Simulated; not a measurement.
# YTl: a trial structure relaxed

Aim: relax YTl from this start, hexagonal BN type (P6_3/mmc, No. 194), and see where it ends.

Computed with an electronic-structure code (DFT PBE, scalar-relativistic, plane waves, PAW, unless a step's input says otherwise).

### 1 The system as given

The structure is hexagonal, space group P6_3/mmc (No. 194). Conventional cell: a = 3.757 Å, b = 3.757 Å, c = 9.995 Å, α = 90.00°, β = 90.00°, γ = 120.00°. Around Y (site symmetry -6m2) lie 3 Tl at 2.17 Å. Around Tl (site symmetry -6m2) lie 3 Y at 2.17 Å.

Structure file:

```cif
data_structure
_symmetry_space_group_name_H-M 'P6_3/mmc'
_symmetry_Int_Tables_number 194
_cell_length_a 3.7570
_cell_length_b 3.7570
_cell_length_c 9.9946
_cell_angle_alpha 90.000
_cell_angle_beta 90.000
_cell_angle_gamma 120.000
_cell_volume 122.18
loop_
_atom_site_label
_atom_site_type_symbol
_atom_site_symmetry_multiplicity
_atom_site_Wyckoff_symbol
_atom_site_fract_x
_atom_site_fract_y
_atom_site_fract_z
_atom_site_occupancy
Y1 Y 2 c 0.33333 0.66667 0.25000 1
Tl1 Tl 2 d 0.33333 0.66667 0.75000 1
```

### 2 Quick check of gap, pressure and forces

Contents of input.yaml:

```yaml
crystal:
  lattice:
    - [3.757040458, 0.0, 0.0]
    - [-1.8785202291, 3.2536924797, 0.0]
    - [0.0, 0.0, 9.9946009629]
  atoms:
    - { symbol: "Y", position: [0.3333333333, 0.6666666667, 0.25] }
    - { symbol: "Y", position: [0.6666666667, 0.3333333333, 0.75] }
    - { symbol: Tl, position: [0.3333333333, 0.6666666667, 0.75] }
    - { symbol: Tl, position: [0.6666666667, 0.3333333333, 0.25] }
basis:
  ecutwfc: 420
kpoints:
  mp_grid: { grid: [6, 6, 2] }
hamiltonian:
  xc: pbe
scf:
  occupations: { method: gaussian, width: 0.1 }
  lower_state_search: "off"
output:
  forces: true
  stress: true
  eigenvalues: true
```

Started as:

```bash
dft run input.yaml --threads 1 --pin off --max-ram 2560MiB --backend cpu --events-out ev --progress --plain --runs-dir out
```

What it wrote (excerpt; [...] marks lines left out):

```text
Warning: RAYON_NUM_THREADS=1 ignored (pool sized by the plan → 1); use --threads N
[...]
Pseudopotentials: kind: paw
Pseudopotential: Y, paw, valence charge 11, recommended cutoff 420 eV (normal), Y.paw
Pseudopotential: Tl, paw, valence charge 13, recommended cutoff 420 eV (normal), Tl.paw
Functional definition: PBE
[...]
Crystal: 4 atoms, lattice volume = 122.177 Å³
Basis set: ecut = 420 eV, 2349 PW (Γ), exchange–correlation on 54×54×144 points (8 copies of the dense FFT grid, shifted against one another)
Bands: 29, of which v1, the nominal top of the filled ones, is band 24 counted from 1 (23 counted from 0)
Symmetry: 24 space group operations
Space group: P63/mmc (ITA 194), of the structure as read, at distance tolerance 5.0e-5 Å
[...]
SCF converged after 8 iterations
Free energy (F): -30560.575978 eV
[...]
E sigma→0 (E₀):  -30560.566233 eV
Entropy (-TS):   -0.019490 eV (-4.873 meV/atom)
Fermi energy:    9.180574 eV
[...]
--- Forces (eV/Å), atoms counted from 1 ---
  atom   1  Y     -0.00000000     0.00000000     0.00000000
  atom   2  Y      0.00000000     0.00000000     0.00000000
  atom   3  Tl     0.00000000    -0.00000000     0.00000000
  atom   4  Tl    -0.00000000     0.00000000     0.00000000
[...]
--- Stress (GPa, compression-positive) ---
      125.590229      -0.000000       0.000000
       -0.000000     125.590229       0.000000
        0.000000       0.000000      -2.397805
  P = ⅓ Tr σ = 82.9276 GPa (829.276 kbar)
--- Band table (eV; the first three rows and the last of 14) ---
[...]
```

Wall time 4.1 s (1 thread of Arm Neoverse V1, shared host); peak memory 0.37 GiB.

From the probe: pressure 82.9 GPa, largest force 0.00 eV/Å, gap on this mesh none (metal). Stress or forces are large, so a loose relaxation on a coarse mesh comes first.

(Continued in part 2 of 3.)
